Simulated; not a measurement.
# LiInC3N3: from a guess to a relaxed structure, part 4 of 4

The task: take a trial cell of LiInC3N3 to zero force and stress.

DFT PBE, scalar-relativistic, plane waves, PAW.

## (6) Full relaxation

The end of the coarse run is made exact in the group found at a tolerance of 0.06 Å and reduced to its primitive cell.

The input, input.yaml:

```yaml
crystal:
  lattice:
    - [0.0, 5.7285046375, 5.7285046375]
    - [5.7285046375, 0.0, 5.7285046375]
    - [5.7285046375, 5.7285046375, 0.0]
  atoms:
    - { symbol: Li, position: [0.25, 0.25, 0.25], spin: 0.39 }
    - { symbol: Li, position: [0.75, 0.75, 0.75], spin: 0.39 }
    - { symbol: In, position: [0.0, 0.0, 0.0] }
    - { symbol: In, position: [0.5, 0.5, 0.5] }
    - { symbol: C, position: [0.7949768509, 0.2050231491, 0.2050231491] }
    - { symbol: C, position: [0.2050231491, 0.7949768509, 0.2050231491] }
    - { symbol: C, position: [0.2050231491, 0.2050231491, 0.7949768509] }
    - { symbol: C, position: [0.2050231491, 0.7949768509, 0.7949768509] }
    - { symbol: C, position: [0.7949768509, 0.2050231491, 0.7949768509] }
    - { symbol: C, position: [0.7949768509, 0.7949768509, 0.2050231491] }
    - { symbol: "N", position: [0.6931574601, 0.3068425399, 0.3068425399] }
    - { symbol: "N", position: [0.3068425399, 0.6931574601, 0.3068425399] }
    - { symbol: "N", position: [0.3068425399, 0.3068425399, 0.6931574601] }
    - { symbol: "N", position: [0.3068425399, 0.6931574601, 0.6931574601] }
    - { symbol: "N", position: [0.6931574601, 0.3068425399, 0.6931574601] }
    - { symbol: "N", position: [0.6931574601, 0.6931574601, 0.3068425399] }
basis:
  ecutwfc: 420
kpoints:
  mp_grid: { grid: [6, 6, 6] }
hamiltonian:
  xc: pbe
scf:
  occupations: { method: gaussian, width: 0.1 }
output:
  forces: true
  stress: true
  eigenvalues: true
  populations: true
magnetization:
  spin_polarized: true
relax:
  adjacent_minimum: "off"
  f_tol: 0.01
  max_steps: 80
  cell: { stress_tol: 0.05 }
```

Command:

```bash
$ dft run input.yaml --threads 1 --pin off --max-ram 2560MiB --backend cpu --events-out ev --progress --plain --runs-dir out
```

The log of the run:

```text
Warning: RAYON_NUM_THREADS=1 ignored (pool sized by the plan → 1); use --threads N
Engine: dft, x86_64-unknown-linux-gnu
Pseudopotentials: kind: paw
Pseudopotential: Li, paw, valence charge 3, recommended cutoff 420 eV (normal), Li.paw
Pseudopotential: In, paw, valence charge 13, recommended cutoff 420 eV (normal), In.paw
Pseudopotential: C, paw, valence charge 4, recommended cutoff 420 eV (normal), C.paw
Pseudopotential: N, paw, valence charge 5, recommended cutoff 420 eV (normal), N.paw
Functional definition: PBE
  parameter kappa = 0.804
  parameter beta = 0.06672455060314922
  exchange = pbe_x(kappa = kappa, mu = beta*pi^2/3)
  correlation = pbe_c(beta = beta)
Crystal: 16 atoms, lattice volume = 375.971 Å³
Basis set: ecut = 420 eV, 7391 PW (Γ), exchange–correlation on 120×120×120 points (8 copies of the dense FFT grid, shifted against one another)
Bands: 60, of which v1, the nominal top of the filled ones, is band 43 counted from 1 (42 counted from 0)
Symmetry: 48 space group operations
Space group: Fm-3m (ITA 225), of the structure as read, at distance tolerance 7.2e-5 Å
Magnetic group: BNS 225.116 (UNI 1618), of the structure as read, at distance tolerance 7.2e-5 Å
k-points: 16 of 216
Non-local potential: Li, projectors of the file, l = 0: 3, l = 1: 2, l = 2: 1
Non-local potential: In, projectors of the file, l = 0: 2, l = 1: 2, l = 2: 2, l = 3: 2
Non-local potential: C, projectors of the file, l = 0: 2, l = 1: 2, l = 2: 1
Non-local potential: N, projectors of the file, l = 0: 2, l = 1: 2, l = 2: 1
PAW form: soft (Blöchl's): semilocal exchange-correlation on the pseudo side does not see the compensation charge
PAW one-centre angular grid: Li, 110 points (default); XC on 64 Gauss nodes
PAW one-centre angular grid: In, 590 points (default); XC on 64 Gauss nodes
PAW one-centre angular grid: C, 110 points (default); XC on 64 Gauss nodes
PAW one-centre angular grid: N, 110 points (default); XC on 64 Gauss nodes
Starting moments: Σ|m| = 0.78 μB on 2 of 16 sites
Initial wavefunctions: pseudopotential atomic-orbital guess
Functional: x = pbe(κ = 0.804, μ = 0.2195149727645171), c = pbe(β = 0.06672455060314922)
SCF iter   1: F=—  HF=-15413.488296 eV  |F-HF|=—  |Δ(HF+E_count)|=         —  Δρ=4.36e-2 (↑4.22e-2 ↓4.36e-2)  dr2=3.12e1  dr2_m=5.88e-1  M=0.035 μB ∫|m|=0.047 μB  β_m=0.30  ethr=3.10e-3  ⟨swp⟩=8.3  Hψ=8819  notcnv=0
preconditioner: auto → Kerker (q_TF=auto, 2.134 Å⁻¹)  [metal: Δε(μ)=0.066 eV  Ē_g=9.147 eV  σ=0.100 eV  W_gap=0.35  n_scr=58 (ndim 8)  ℏωp=13.5 eV  f_vac=0.081  D(μ)=6.78/eV (n_scr^D=26)]
spin=Collinear: Kerker preconditioning applied to the charge; magnetization (m = ρ↑ − ρ↓) channel mixes plain (no charge-response kernel on spin).
SCF iter   2: F=—  HF=-15408.995923 eV  |F-HF|=—  |Δ(HF+E_count)|=    4.49e0  Δρ=2.90e-2 (↑2.79e-2 ↓2.90e-2)  dr2=1.31e1  dr2_m=2.90e-1  M=0.163 μB ∫|m|=0.166 μB  β_m=0.30  ethr=3.10e-3  ⟨swp⟩=3.1  Hψ=3774  notcnv=0  defer=205
SCF iter   3: F=—  HF=-15405.479041 eV  |F-HF|=—  |Δ(HF+E_count)|=    3.52e0  Δρ=1.02e-2 (↑8.74e-3 ↓1.02e-2)  dr2=7.40e-1  dr2_m=1.40e-1  M=0.431 μB ∫|m|=0.435 μB  β_m=0.30  ethr=3.10e-3  ⟨swp⟩=3.8  Hψ=3789  notcnv=0  defer=210
SCF iter   4: F=—  HF=-15405.408857 eV  |F-HF|=—  |Δ(HF+E_count)|=   7.02e-2  Δρ=7.15e-3 (↑6.15e-3 ↓7.15e-3)  dr2=3.86e-1  dr2_m=6.89e-2  M=0.532 μB ∫|m|=0.535 μB  β_m=0.30  ethr=8.60e-4  ⟨swp⟩=2.0  Hψ=2358  notcnv=0  defer=247
SCF iter   5: F=—  HF=-15405.369588 eV  |F-HF|=—  |Δ(HF+E_count)|=   3.93e-2  Δρ=3.57e-3 (↑3.57e-3 ↓3.45e-3)  dr2=6.65e-2  dr2_m=3.42e-2  M=0.622 μB ∫|m|=0.624 μB  β_m=1.00  ethr=4.49e-4  ⟨swp⟩=2.1  Hψ=2655  notcnv=0  defer=247
SCF iter   6: F=—  HF=-15405.385713 eV  |F-HF|=—  |Δ(HF+E_count)|=   1.61e-2  Δρ=1.50e-3 (↑1.50e-3 ↓1.12e-3)  dr2=3.37e-2  dr2_m=1.85e-3  M=0.950 μB ∫|m|=0.952 μB  β_m=1.00  ethr=7.73e-5  ⟨swp⟩=2.0  Hψ=1818  notcnv=0  defer=247
SCF iter   7: F=—  HF=-15405.426128 eV  |F-HF|=—  |Δ(HF+E_count)|=   4.04e-2  Δρ=1.17e-3 (↑1.17e-3 ↓7.34e-4)  dr2=8.03e-3  dr2_m=1.97e-3  M=1.291 μB ∫|m|=1.295 μB  β_m=1.00  ethr=3.92e-5  ⟨swp⟩=2.1  Hψ=2629  notcnv=0  defer=254
SCF iter   8: F=—  HF=-15405.456969 eV  |F-HF|=—  |Δ(HF+E_count)|=   3.08e-2  Δρ=7.31e-4 (↑7.31e-4 ↓4.88e-4)  dr2=6.16e-3  dr2_m=8.10e-4  M=1.472 μB ∫|m|=1.479 μB  β_m=1.00  ethr=9.34e-6  ⟨swp⟩=2.8  Hψ=3250  notcnv=0  defer=283
SCF iter   9: F=—  HF=-15405.467115 eV  |F-HF|=—  |Δ(HF+E_count)|=   1.01e-2  Δρ=4.86e-4 (↑4.86e-4 ↓4.64e-4)  dr2=4.05e-3  dr2_m=1.82e-4  M=1.541 μB ∫|m|=1.551 μB  β_m=1.00  ethr=7.16e-6  ⟨swp⟩=2.2  Hψ=2992  notcnv=0  defer=291
SCF iter  10: F=—  HF=-15405.469071 eV  |F-HF|=—  |Δ(HF+E_count)|=   1.96e-3  Δρ=2.87e-4 (↑2.87e-4 ↓1.40e-4)  dr2=1.68e-3  dr2_m=6.23e-5  M=1.574 μB ∫|m|=1.585 μB  β_m=0.30  ethr=4.70e-6  ⟨swp⟩=2.5  Hψ=2596  notcnv=0  defer=291
Mixer restart at iter 10: flushing history
spin-set hold released at iteration 10 (site moments contracting): the magnetisation degrees of freedom join the quasi-Newton model from the next iteration; the mixer history was flushed
SCF iter  11: F=—  HF=-15405.469655 eV  |F-HF|=—  |Δ(HF+E_count)|=   5.85e-4  Δρ=2.29e-4 (↑2.29e-4 ↓1.13e-4)  dr2=1.36e-3  dr2_m=4.35e-5  M=1.581 μB ∫|m|=1.593 μB  β_m=0.65  ethr=1.96e-6  ⟨swp⟩=1.3  Hψ=1635  notcnv=0  defer=291
SCF iter  12: F=—  HF=-15405.470256 eV  |F-HF|=—  |Δ(HF+E_count)|=   6.01e-4  Δρ=1.58e-4 (↑1.58e-4 ↓1.04e-4)  dr2=6.91e-4  dr2_m=4.05e-6  M=1.601 μB ∫|m|=1.616 μB  β_m=0.68  ethr=1.58e-6  ⟨swp⟩=2.2  Hψ=2711  notcnv=0  defer=291
SCF iter  13: F=—  HF=-15405.470078 eV  |F-HF|=—  |Δ(HF+E_count)|=   1.78e-4  Δρ=7.00e-5 (↑3.81e-5 ↓7.00e-5)  dr2=2.10e-4  dr2_m=1.28e-6  M=1.607 μB ∫|m|=1.623 μB  β_m=0.84  ethr=8.04e-7  ⟨swp⟩=2.3  Hψ=2200  notcnv=0  defer=291
SCF iter  14: F=—  HF=-15405.470037 eV  |F-HF|=—  |Δ(HF+E_count)|=   4.08e-5  Δρ=2.32e-5 (↑2.32e-5 ↓2.28e-5)  dr2=8.00e-6  dr2_m=6.60e-7  M=1.609 μB ∫|m|=1.625 μB  β_m=0.83  ethr=2.44e-7  ⟨swp⟩=2.2  Hψ=2607  notcnv=0  defer=291
SCF iter  15: F=—  HF=-15405.470022 eV  |F-HF|=—  |Δ(HF+E_count)|=   1.51e-5  Δρ=1.32e-5 (↑1.32e-5 ↓9.81e-6)  dr2=2.76e-6  dr2_m=2.83e-7  M=1.606 μB ∫|m|=1.622 μB  β_m=0.92  ethr=9.30e-9  ⟨swp⟩=2.3  Hψ=3118  notcnv=0  defer=294
SCF iter  16: F=—  HF=-15405.470031 eV  |F-HF|=—  |Δ(HF+E_count)|=   8.57e-6  Δρ=3.38e-6 (↑2.97e-6 ↓3.38e-6)  dr2=3.79e-7  dr2_m=1.15e-8  M=1.604 μB ∫|m|=1.620 μB  β_m=0.96  ethr=3.21e-9  ⟨swp⟩=2.7  Hψ=2734  notcnv=0  defer=294
SCF iter  17: F=—  HF=-15405.470031 eV  |F-HF|=—  |Δ(HF+E_count)|=   3.76e-8  Δρ=1.59e-6 (↑1.53e-6 ↓1.59e-6)  dr2=5.67e-8  dr2_m=4.32e-9  M=1.603 μB ∫|m|=1.619 μB  β_m=0.98  ethr=1.16e-10  ⟨swp⟩=12.0  Hψ=11957  notcnv=0
SCF iter  18: F=—  HF=-15405.470031 eV  |F-HF|=—  |Δ(HF+E_count)|=   1.21e-7  Δρ=6.62e-7 (↑6.21e-7 ↓6.62e-7)  dr2=1.42e-8  dr2_m=2.77e-10  M=1.603 μB ∫|m|=1.619 μB  β_m=0.99  ethr=6.59e-11  ⟨swp⟩=4.7  Hψ=5466  notcnv=0
SCF iter  19: F=-15405.470031 eV  HF=-15405.470031 eV  |F-HF|=8.49e-10  |Δ(HF+E_count)|=   9.37e-9  Δρ=1.92e-7 (↑1.92e-7 ↓1.82e-7)  dr2=3.67e-10  dr2_m=5.18e-11  M=1.603 μB ∫|m|=1.619 μB  ethr=1.65e-11  ⟨swp⟩=3.7  Hψ=4848  notcnv=0
SCF 1 converged in 19 iterations: F = -15405.470031 eV  dr2 = 3.67e-10
relax step   1: F+E_penalty+E_count = -15405.47003089 eV  Δ(F+E_penalty+E_count) = +0.000e0 eV  max|allowed force component| = 6.762e-2 eV/Å  Δτ_max = 0.0000 Å  P = +0.271 GPa  Ω = 375.971 Å³  (19 SCF iters, dr2 threshold 1.00e-7 eV, accepted)
[... 19 lines left out ...]
relax step   2: F+E_penalty+E_count = -15405.46838895 eV  Δ(F+E_penalty+E_count) = +1.642e-3 eV  max|allowed force component| = 8.854e-3 eV/Å  Δτ_max = 0.0010 Å  P = +0.007 GPa  Ω = 378.032 Å³  energy of the carried Pulay correction = -3.171e-3 eV  (9 SCF iters, dr2 threshold 2.86e-7 eV, accepted)
[... 11 lines left out ...]
relax step   3: F+E_penalty+E_count = -15405.47184286 eV  Δ(F+E_penalty+E_count) = -3.454e-3 eV  max|allowed force component| = 8.667e-3 eV/Å  Δτ_max = 0.0000 Å  P = +0.019 GPa  Ω = 378.032 Å³  stress off target by 1.86e-2 GPa  SCF on the basis re-selected at this cell (its energy is not comparable with the rows above)  (6 SCF iters)
basis re-selected at this cell: Δ(F+E_penalty+E_count) = -3.454e-3 eV, ΔP = +0.012 GPa vs the last step (what re-selecting the basis moved, of the pressure what is left beyond the Pulay correction that the steps carried, after the strain that the cell walked since its last selection, with what the two solves' SCF thresholds leave and, on support functions, any second-order correction that the steps lacked; it is no measure of the basis error at this ecutwfc). This SCF's stress stands 1.86e-2 GPa from its target on what of the cell is left free (relax.cell.stress_tol is 5.00e-2 GPa) and its largest allowed force component is 8.67e-3 eV/Å (relax.f_tol is 1.00e-2 eV/Å): within both
SCF converged after 6 iterations
Magnetization: 1.5924 μB (43.7962 up, 42.2038 down)
Absolute magnetization: 1.6088 μB (∫|ρ↑−ρ↓|, with the PAW one-centre terms)
Spin contamination: 0.0101 ħ² per cell (⟨S²⟩ above its minimum at these occupations)
Per-site moments (μB) at R_I (Å): [(0.36130296767114983, 1.6874173063523434), (0.36130296767114933, 1.6874173063523428), (0.007531605357529895, 0.9708715393568714), (0.0027522164784674038, 0.9149248432671852), (-2.043293907589177e-5, 0.4815221622405807), (-2.0432939075877983e-5, 0.4815221622405807), (-2.0432939075885992e-5, 0.4815221622405805), (-2.043293907589801e-5, 0.48152216224058086), (-2.043293907587378e-5, 0.48152216224058086), (-2.043293907590084e-5, 0.48152216224058086), (0.01565731082525574, 0.4815221622405807), (0.015657310825255708, 0.4815221622405807), (0.0156573108252557, 0.4815221622405805), (0.015657310825255722, 0.48152216224058086), (0.015657310825255708, 0.48152216224058086), (0.015657310825255715, 0.48152216224058086)]
Free energy (F): -15405.471843 eV
Harris-Foulkes:  -15405.471843 eV  (|F-HF|=5.75e-10)
Internal energy: -15405.452235 eV  (E = F + TS)
E sigma→0 (E₀):  -15405.462039 eV
Entropy (-TS):   -0.019608 eV (-1.225 meV/atom)
Fermi energy:    3.157951 eV
--- Per-component energies (eV) ---
  E_band       = -863.300045
  E_kinetic    = 1805.252310
  E_local      = -8498.654002  (includes V_loc(G=0)·N_el)
  E_nonlocal   = 1129.594991
  E_hartree    = 3253.029152
  E_xc         = -1070.735584
  E_vxc        = -1000.650794  (∫ρ·V_xc dr)
  E_paw        = -9723.219101  (= ΣΔE_a)
  E_vpaw       = -804.901664  (= ΣTr[D̂ρ^β])
  E_aug_tail   = 0.000708  (compensation charges beyond the density's cutoff)
  E_ewald      = -2300.720710
  E_smearing   = -0.019608  (= −TS)
  E_closure    = -0.000000  (closes the sum)
  Σ components = -15405.471843   (vs F -15405.471843, Δ=0.00e0)
--- Forces (eV/Å), atoms counted from 1 ---
  atom   1  Li     0.00000000    -0.00000000     0.00000000
  atom   2  Li    -0.00000000    -0.00000000    -0.00000000
  atom   3  In    -0.00000000    -0.00000000    -0.00000000
  atom   4  In     0.00000000    -0.00000000     0.00000000
  atom   5  C     -0.00562431     0.00000000     0.00000000
  atom   6  C     -0.00000000    -0.00562431     0.00000000
  atom   7  C     -0.00000000    -0.00000000    -0.00562431
  atom   8  C      0.00562431    -0.00000000    -0.00000000
  atom   9  C      0.00000000     0.00562431    -0.00000000
  atom  10  C      0.00000000     0.00000000     0.00562431
  atom  11  N      0.00866718     0.00000000    -0.00000000
  atom  12  N      0.00000000     0.00866718     0.00000000
  atom  13  N      0.00000000     0.00000000     0.00866718
  atom  14  N     -0.00866718     0.00000000    -0.00000000
  atom  15  N     -0.00000000    -0.00866718    -0.00000000
  atom  16  N     -0.00000000    -0.00000000    -0.00866718
  max |Σ_I F_I| component: 7.23e-18 eV/Å
--- Stress (GPa, compression-positive) ---
        0.018588       0.000000       0.000000
        0.000000       0.018588       0.000000
        0.000000       0.000000       0.018588
  P = ⅓ Tr σ = 0.0186 GPa (0.186 kbar)
--- Band table (eV; the first three rows and the last of 32) ---
  k-point 0 ↑: bands = ["-46.1005", "-46.1005", "-17.4314", "-17.3106", "-17.3106", "-17.2757", "-17.2757", "-17.2757", "-14.0465", "-14.0465", "-13.8016", "-13.8016", "-13.8016", "-13.4947", "-13.4947", "-13.3095", "-13.3095", "-13.3095", "-9.0156", "-6.9343", "-6.8870", "-6.8870", "-6.8870", "-5.0205", "-5.0205", "-4.0081", "-4.0081", "-4.0081", "-3.8062", "-3.8062", "-3.8062", "-3.3968", "-3.3968", "-3.3968", "-3.2909", "-3.2909", "-3.2909", "-2.9676", "-2.9676", "-2.9676", "-1.7916", "-1.7916", "2.1675", "3.3352", "3.4528", "3.4528", "3.4528", "3.7826", "4.0791", "4.0791", "4.0791", "5.1058", "5.1058", "5.1058", "5.3092", "5.3092", "5.3092", "5.7742", "5.9590", "5.9590"]
[... 3 lines left out ...]
--- Relaxed structure (2 steps of the walk, 2 accepted, 1 SCFs on fresh bases) ---
  F+E_penalty+E_count = -15405.47184286 eV   max|allowed force component| = 8.667e-3 eV/Å   (the final SCF, on the basis selected at the relaxed cell)
  cell:  # Å, volume = 378.0317 Å³
    - [-3.0253771445317565e-35, 5.738954048156697, 5.738954048156697]
    - [5.738954048156697, 4.458450528783641e-35, 5.738954048156697]
    - [5.738954048156697, 5.738954048156697, 1.4330733842518844e-35]
  atoms:
    - { symbol: Li, position: [0.25, 0.25, 0.25] }
    - { symbol: Li, position: [0.7499999999999999, 0.7499999999999999, 0.7499999999999999] }
    - { symbol: In, position: [9.463221565607997e-21, -3.535887007273441e-35, -3.548708087103015e-21] }
    - { symbol: In, position: [0.5, 0.5, 0.5] }
    - { symbol: C, position: [0.7949427757698773, 0.2050572242301228, 0.20505722423012274] }
    - { symbol: C, position: [0.2050572242301228, 0.7949427757698773, 0.20505722423012274] }
    - { symbol: C, position: [0.2050572242301228, 0.2050572242301228, 0.7949427757698773] }
    - { symbol: C, position: [0.20505722423012274, 0.7949427757698773, 0.7949427757698773] }
    - { symbol: C, position: [0.7949427757698773, 0.20505722423012274, 0.7949427757698773] }
    - { symbol: C, position: [0.7949427757698773, 0.7949427757698773, 0.20505722423012274] }
    - { symbol: N, position: [0.6932407544502002, 0.30675924554979983, 0.30675924554979983] }
    - { symbol: N, position: [0.30675924554979983, 0.6932407544502002, 0.30675924554979983] }
    - { symbol: N, position: [0.30675924554979983, 0.30675924554979983, 0.6932407544502002] }
    - { symbol: N, position: [0.30675924554979983, 0.6932407544502002, 0.6932407544502002] }
    - { symbol: N, position: [0.6932407544502002, 0.30675924554979983, 0.6932407544502002] }
    - { symbol: N, position: [0.6932407544502002, 0.6932407544502002, 0.30675924554979983] }
--- Löwdin populations: 16 sites ---
  site symbol       q [e]    m [muB]
     0     Li      2.8058     0.6259
     1     Li      2.8058     0.6259
     2     In     12.3841     0.0257
     3     In     12.0052     0.0028
     4      C      4.0211     0.0117
     5      C      4.0211     0.0117
     6      C      4.0211     0.0117
     7      C      4.0211     0.0117
     8      C      4.0211     0.0117
     9      C      4.0211     0.0117
    10      N      5.2069     0.0342
    11      N      5.2069     0.0342
    12      N      5.2069     0.0342
    13      N      5.2069     0.0342
    14      N      5.2069     0.0342
    15      N      5.2069     0.0342
  spilling = 0.007340 (of n_electrons = 86.000000)
```

Run time: 98 s. Hardware: 1 thread of Intel Xeon 6975P-C (Granite Rapids), shared host; peak memory 1.1 GiB.

The steps of the relaxation:

| step | energy from step 1 (eV/cell) | largest force component (eV/Å) | pressure (GPa) | volume (Å³) |
| --- | --- | --- | --- | --- |
| 1 | 0.0000 | 0.0676 | 0.27 | 375.97 |
| 2 | 0.0016 | 0.0089 | 0.01 | 378.03 |
| 3 | -0.0018 | 0.0087 | 0.02 | 378.03 |

Step 1 is the start. Step 3 repeats the geometry before it on a plane-wave basis chosen anew for that cell, so its energy need not be comparable with the rows above.

|  | before | after | change |
| --- | --- | --- | --- |
| a (Å) | 8.101 | 8.116 | +0.2 % |
| b (Å) | 8.101 | 8.116 | +0.2 % |
| c (Å) | 8.101 | 8.116 | +0.2 % |
| volume (Å³/atom) | 23.50 | 23.63 | +0.5 % |
| shortest distance (Å) | 1.167 | 1.167 | +0.1 % |
| space group (0.01 Å) | Fm-3m | Fm-3m | same |

The run keeps the 48 symmetry operations of the start, so it could not have lowered the symmetry.

By site:

| atom | moment in the atom's sphere (μB) | Löwdin electrons |
| --- | --- | --- |
| Li1 | 0.36 | 2.81 |
| Li2 | 0.36 | 2.81 |
| In3 | 0.01 | 12.38 |
| In4 | 0.00 | 12.01 |
| C5 | 0.00 | 4.02 |
| C6 | 0.00 | 4.02 |
| C7 | 0.00 | 4.02 |
| C8 | 0.00 | 4.02 |
| C9 | 0.00 | 4.02 |
| C10 | 0.00 | 4.02 |
| N11 | 0.02 | 5.21 |
| N12 | 0.02 | 5.21 |
| N13 | 0.02 | 5.21 |
| N14 | 0.02 | 5.21 |
| N15 | 0.02 | 5.21 |
| N16 | 0.02 | 5.21 |

The Löwdin counts miss 0.63 of the 86 electrons, which the atomic orbitals do not span, so they are no charges.

## (7) What came out

What follows sums up all 4 parts. Changes of volume or cell count from the first structure of part 1.

```
                                                              quantity                                                                         value
                                symmetry at the end (tolerance 0.05 Å)                                                   space group Fm-3m (No. 225)
                                                     conventional cell  a = 11.478 Å, b = 11.478 Å, c = 11.478 Å, α = 90.00°, β = 90.00°, γ = 90.00°
                                                                volume                                                                 23.63 Å³/atom
energy over the elements (uncorrected; H, N, O, F and Cl as molecules)                                                                 +0.58 eV/atom
                                                       gap on the mesh                                                                  none (metal)
                                                          total moment                                                                  1.59 μB/cell
```

**Reading.** The space group Fm-3m (No. 225) is kept, and the volume per atom grows by 29.3 % from the first guess. With a positive formation energy it can't be a ground state. No finished test with a distortion of lower symmetry is shown, so the end may be a saddle point. Other magnetic orders were not searched.
